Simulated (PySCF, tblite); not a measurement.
**C3H5BrO3Si: geometry, infrared bands and NMR shifts**

What infrared bands and NMR shifts should C3H5BrO3Si (`O=CO[C@H](C=O)[SiH2]Br`) show?

The runs use tblite 0.8.0 and PySCF 2.14.0, with density-fitted response routines of our own; the level of theory stands in each step. All values are computed, except where a source is named. Atoms are numbered from 0 throughout.

## (1) The starting structure

13 atoms, charge 0, multiplicity 1; geometry from: force field or distance geometry start.

Bonds of the start (Å): O0–C1 1.22, C1–O2 1.37, O2–C3 1.43, C3–C4 1.54, C4–O5 1.22, C3–Si6 1.88, Si6–Br7 2.22, C1–H8 1.09, C3–H9 1.09, C4–H10 1.11, Si6–H11 1.49, Si6–H12 1.48.

## (2) Optimising the geometry with GFN2-xTB

The job: settings as JSON, then the geometry in Å.

```
{"job": {"kind": "relax", "xc": "GFN2-xTB", "basis": "xTB"}, "charge": 0, "multiplicity": 1}
O     -2.405700     0.007200    -1.014300
C     -2.053600     0.897100    -0.263600
O     -0.811900     0.988500     0.319600
C      0.069300    -0.101700     0.021700
C     -0.359300    -1.338400     0.834900
O     -1.064800    -1.298400     1.832300
Si     1.889300     0.242800     0.358600
Br     2.581100     1.863900    -0.987800
H     -2.663200     1.742100     0.065400
H     -0.018800    -0.368700    -1.028600
H      0.017500    -2.305300     0.447600
H      2.129900     0.648400     1.770200
H      2.686000    -0.977000     0.083300
```

Launch:

```console
$ OMP_NUM_THREADS=1 python probes_run.py task.json out
```

One launch serves the whole session: the jobs run in the order shown.

**Question.** This job is followed by: GFN2-xTB harmonic vibrations, gas phase; GIAO PBE0/pcSseg-1 NMR shielding, non-relativistic, gas phase. Predict these results of the whole session: strongest single infrared mode (GFN2-xTB); zero-point energy (GFN2-xTB); 13C shifts against TMS (PBE0/pcSseg-1); 1H shifts against TMS (PBE0/pcSseg-1); 17O shifts against H2O (PBE0/pcSseg-1); 29Si shifts against TMS (PBE0/pcSseg-1); 79Br shifts against HBr (PBE0/pcSseg-1).

**Answer**, as computed:

```
                                 quantity                             value
strongest single infrared mode (GFN2-xTB)             1799 cm⁻¹, 532 km/mol
             zero-point energy (GFN2-xTB)                     47.9 kcal/mol
   13C shifts against TMS (PBE0/pcSseg-1)            198.0, 164.7, 80.6 ppm
    1H shifts against TMS (PBE0/pcSseg-1)  9.99, 8.18, 5.51, 5.20, 5.18 ppm
   17O shifts against H2O (PBE0/pcSseg-1)           683.7, 449.4, 209.9 ppm
  29Si shifts against TMS (PBE0/pcSseg-1)                         -15.0 ppm
  79Br shifts against HBr (PBE0/pcSseg-1)                          -155 ppm
```

**Reading.** Relaxing lowered the energy by 0.274 eV in 85 steps; the close pair that moved most is C3–C4, from 1.541 to 1.487 Å. All 33 modes are real, so the xTB geometry is a minimum. The strongest single mode, at 1799 cm⁻¹, moves mainly C1 and O0. GFN2-xTB is a fitted tight-binding method: band positions and strengths are rough. Its intensities can rank the bands wrongly. The most deshielded carbon is C4 (aldehyde carbonyl carbon), at 198.0 ppm: low-lying n→π* states of the double bond to the heteroatom give a large paramagnetic term (-261 ppm). H10 (hydrogen on an aldehyde carbonyl carbon) lies farthest downfield among hydrogen, at 9.99 ppm; deshielded by the polar, anisotropic C=O bond. At PBE0/pcSseg-1: Shielding is most anisotropic at O5 (span 1398 ppm, paramagnetic term -747 ppm). Spin-orbit coupling is left out, which matters for shieldings and couplings at and beside the heavy atoms.

Wall time with 13 atoms in the input: PBE0/pcSseg-1 NMR shielding in PySCF, 60 s, on one thread of Arm Neoverse N1. Time covers all that its run computed. The hosts were shared with other jobs.
